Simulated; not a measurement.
**ThS: a sweep of the sphere radii**

Aim: hold ThS and all else fixed and vary the sphere radii, to see how far energy and properties move.

Program: an electronic-structure code. Level of theory: DFT, LDA, all-electron LAPW, scalar-relativistic. These are calculated values, not measurements.

1 further run of the same task is left out (it didn't finish).

### Step 1. The structure to begin with

The structure is cubic, space group Fm-3m (No. 225). Conventional cell: a = 5.723 Å, b = 5.723 Å, c = 5.723 Å, α = 90.00°, β = 90.00°, γ = 90.00°. Th (site symmetry m-3m) has 6 S at 2.86 Å as nearest neighbours. S (site symmetry m-3m) is surrounded by 6 Th at 2.86 Å.

Structure file:

```
CELL_PARAMETERS angstrom
0.00000 2.86133 2.86133
2.86133 0.00000 2.86133
2.86133 2.86133 0.00000
ATOMIC_POSITIONS crystal
Th 0.50000 0.50000 0.50000
S 0.00000 0.00000 0.00000
```

The cell is one relaxed in the Materials Project, used as it stands.

Atoms are numbered in the order of the input: Th1, S2.

### Step 2. With all sphere radii typed as 0.858 Å

Contents of input.yaml:

```yaml
crystal:
  lattice:
    - [0.0, 2.8613279742, 2.8613279742]
    - [2.8613279742, 0.0, 2.8613279742]
    - [2.8613279742, 2.8613279742, 0.0]
  atoms:
    - { symbol: Th, position: [0.5, 0.5, 0.5] }
    - { symbol: S, position: [0.0, 0.0, 0.0] }
kpoints:
  mp_grid: { grid: [10, 10, 10] }
scf:
  occupations: { method: fermi_dirac, width: 0.05 }
hamiltonian:
  xc: lda
  pseudopotentials:
    kind: all_electron
    lapw: { basis_error: 0.00025, muffin_tin_radii: { S: 0.858, Th: 0.858 } }
output:
  forces: true
  stress: true
  eigenvalues: true
```

What it wrote, shortened:

```text
LAPW: plane waves up to 15.776 Å⁻¹, error target 2.5e-4 eV per atom; small_component_spin mean_spin; S in spheres of 0.858 Å, 14 of its electrons in bands, Dirac shells []; Th in spheres of 0.858 Å, 62 of its electrons in bands, Dirac shells []
[...]
Pseudopotentials: kind: all_electron
Pseudopotential: Th, LAPW, valence charge 62, Koelling and Harmon's equation, gaussian nucleus
Pseudopotential: S, LAPW, valence charge 14, Koelling and Harmon's equation, gaussian nucleus
Functional definition: SPW92
[...]
Crystal: 2 atoms, lattice volume = 46.853 Å³
Basis set: ecut = 948.1939298883315 eV, 3119 PW (Γ), exchange–correlation at level 2
Bands: 46, of which v1, the nominal top of the filled ones, is band 38 counted from 1 (37 counted from 0)
Symmetry: 48 space group operations
Space group: Fm-3m (ITA 225), of the structure as read, at distance tolerance 3.6e-5 Å
k-points: 47 of 1000
[...]
SCF iter   1: F=—  HF=-729776.055610 eV  |F-HF|=—  |Δ(HF+E_count)|=         —  Δρ=2.41e-2  dr2=3.48e-1  ethr=4.57e-4  ⟨swp⟩=2.6  Hψ=13712  notcnv=0
[...]
the basis was enlarged: its passes take 636.3 KiB over the memory plan, 1 of 1 planned eigensolver slots
[...]
SCF iter   8: F=-729775.929885 eV  HF=-729775.929885 eV  |F-HF|=4.98e-8  |Δ(HF+E_count)|=   7.78e-8  Δρ=1.11e-5  dr2=5.59e-8  ethr=1.38e-9  ⟨swp⟩=2.8  Hψ=5856  notcnv=0
[...]
SCF converged after 8 iterations
Free energy (F): -729775.929885 eV
[...]
E sigma→0 (E₀):  -729775.924962 eV
Entropy (-TS):   -0.009845 eV (-4.923 meV/atom)
Fermi energy:    18.646202 eV
[...]
--- Forces (eV/Å), atoms counted from 1 ---
  atom   1  Th    -0.00000000    -0.00000000     0.00000000
  atom   2  S      0.00000000     0.00000000     0.00000000
[...]
--- Stress (GPa, compression-positive) ---
       -6.108796      -0.000000       0.000000
       -0.000000      -6.108796      -0.000000
        0.000000      -0.000000      -6.108796
  P = ⅓ Tr σ = -6.1088 GPa (-61.088 kbar)
--- Band table (eV; the first three rows and the last of 47) ---
[...]
```

Wall time 2.3 min (1 thread, shared host).

Read from it: pressure -6.11 GPa; no gap.

### Step 3. With all sphere radii typed as 1.03 Å

input.yaml, as its differences from that of step 2:

```diff
@@ -16,3 +16,3 @@
     kind: all_electron
-    lapw: { basis_error: 0.00025, muffin_tin_radii: { S: 0.858, Th: 0.858 } }
+    lapw: { basis_error: 0.00025, muffin_tin_radii: { S: 1.03, Th: 1.03 } }
 output:
```

What it wrote, shortened:

```text
LAPW: plane waves up to 12.849 Å⁻¹, error target 2.5e-4 eV per atom; small_component_spin mean_spin; S in spheres of 1.030 Å, 14 of its electrons in bands, Dirac shells []; Th in spheres of 1.030 Å, 60 of its electrons in bands, Dirac shells []
[...]
[... 1 set-up line as earlier in the session ...]
Pseudopotential: Th, LAPW, valence charge 60, Koelling and Harmon's equation, gaussian nucleus
[... 2 set-up lines as earlier in the session ...]
[...]
Crystal: 2 atoms, lattice volume = 46.853 Å³
Basis set: ecut = 628.9997458892578 eV, 1687 PW (Γ), exchange–correlation at level 2
Bands: 45, of which v1, the nominal top of the filled ones, is band 37 counted from 1 (36 counted from 0)
[... 2 set-up lines as earlier in the session ...]
k-points: 47 of 1000
[...]
SCF iter   1: F=—  HF=-729776.055628 eV  |F-HF|=—  |Δ(HF+E_count)|=         —  Δρ=2.29e-2  dr2=3.28e-1  ethr=4.44e-4  ⟨swp⟩=2.2  Hψ=13247  notcnv=0
[...]
the basis was enlarged: its passes take 118.3 KiB over the memory plan, 1 of 1 planned eigensolver slots
[...]
SCF iter   9: F=-729775.929887 eV  HF=-729775.929887 eV  |F-HF|=1.13e-8  |Δ(HF+E_count)|=   2.34e-8  Δρ=5.01e-6  dr2=1.05e-8  ethr=1.73e-10  ⟨swp⟩=3.0  Hψ=5904  notcnv=0
[...]
SCF converged after 9 iterations
Free energy (F): -729775.929887 eV
[...]
E sigma→0 (E₀):  -729775.924965 eV
Entropy (-TS):   -0.009844 eV (-4.922 meV/atom)
Fermi energy:    18.646269 eV
[...]
--- Forces (eV/Å), atoms counted from 1 ---
  atom   1  Th     0.00000000    -0.00000000     0.00000000
  atom   2  S     -0.00000000     0.00000000     0.00000000
[...]
--- Stress (GPa, compression-positive) ---
       -6.108506       0.000000       0.000000
        0.000000      -6.108506       0.000000
        0.000000       0.000000      -6.108506
  P = ⅓ Tr σ = -6.1085 GPa (-61.085 kbar)
--- Band table (eV; the first three rows and the last of 47) ---
[...]
```

It took 76 s on 1 thread, shared host.

Read from it: pressure -6.11 GPa; no gap.

### Step 4. With all sphere radii typed as 1.202 Å

input.yaml, as its differences from that of step 3:

```diff
@@ -16,3 +16,3 @@
     kind: all_electron
-    lapw: { basis_error: 0.00025, muffin_tin_radii: { S: 1.03, Th: 1.03 } }
+    lapw: { basis_error: 0.00025, muffin_tin_radii: { S: 1.202, Th: 1.202 } }
 output:
```

What it wrote, shortened:

```text
LAPW: plane waves up to 10.634 Å⁻¹, error target 2.5e-4 eV per atom; small_component_spin mean_spin; S in spheres of 1.202 Å, 14 of its electrons in bands, Dirac shells []; Th in spheres of 1.202 Å, 54 of its electrons in bands, Dirac shells []
[...]
[... 1 set-up line as earlier in the session ...]
Pseudopotential: Th, LAPW, valence charge 54, Koelling and Harmon's equation, gaussian nucleus
[... 2 set-up lines as earlier in the session ...]
[...]
Crystal: 2 atoms, lattice volume = 46.853 Å³
Basis set: ecut = 430.8345610655932 eV, 941 PW (Γ), exchange–correlation at level 2
Bands: 41, of which v1, the nominal top of the filled ones, is band 34 counted from 1 (33 counted from 0)
[... 2 set-up lines as earlier in the session ...]
k-points: 47 of 1000
[...]
SCF iter   1: F=—  HF=-729776.055630 eV  |F-HF|=—  |Δ(HF+E_count)|=         —  Δρ=2.08e-2  dr2=2.87e-1  ethr=4.23e-4  ⟨swp⟩=2.1  Hψ=11965  notcnv=0
[...]
the basis was enlarged: its passes take 123.0 KiB over the memory plan, 1 of 1 planned eigensolver slots
[...]
SCF iter   9: F=-729775.929892 eV  HF=-729775.929892 eV  |F-HF|=8.46e-8  |Δ(HF+E_count)|=   1.00e-8  Δρ=9.99e-6  dr2=8.24e-8  ethr=3.49e-10  ⟨swp⟩=3.0  Hψ=5949  notcnv=0
[...]
SCF converged after 9 iterations
Free energy (F): -729775.929892 eV
[...]
E sigma→0 (E₀):  -729775.924970 eV
Entropy (-TS):   -0.009845 eV (-4.922 meV/atom)
Fermi energy:    18.646217 eV
[...]
--- Forces (eV/Å), atoms counted from 1 ---
  atom   1  Th     0.00000000    -0.00000000    -0.00000000
  atom   2  S     -0.00000000    -0.00000000    -0.00000000
[...]
--- Stress (GPa, compression-positive) ---
       -6.108011       0.000000       0.000000
        0.000000      -6.108011      -0.000000
        0.000000      -0.000000      -6.108011
  P = ⅓ Tr σ = -6.1080 GPa (-61.080 kbar)
--- Band table (eV; the first three rows and the last of 47) ---
[...]
```

Wall time 38 s (1 thread, shared host).

Result: pressure -6.11 GPa; no gap.

### Step 5. The sweep in one table

| sphere radius (Å) | energy from the first row (meV/atom) | pressure (GPa) | SCF cycles, all passes | time |
| --- | --- | --- | --- | --- |
| all sphere radii typed as 0.858 Å | 0.00 | -6.11 | 8 | 2.3 min |
| all sphere radii typed as 1.03 Å | 0.00 | -6.11 | 9 | 76 s |
| all sphere radii typed as 1.202 Å | 0.00 | -6.11 | 9 | 38 s |

Energies are those extrapolated to zero smearing.

### Step 6. Results

| quantity | value |
| --- | --- |
| largest change of energy from «all sphere radii typed as 0.858 Å» (zero smearing) | 0.0 meV/atom (all sphere radii typed as 1.202 Å) |
| pressure, in all runs (LAPW) | -6.11 GPa |

**Reading.** Across the runs the energy spans 0.0 meV/atom. A complete basis would give the same answer for any radius, so the spread shows part of the basis error. The pressure spans under 0.01 GPa (LAPW). Spin-orbit coupling is left out, though the cell holds Th; in elements this heavy it can shift bands and gaps by tenths of an eV.
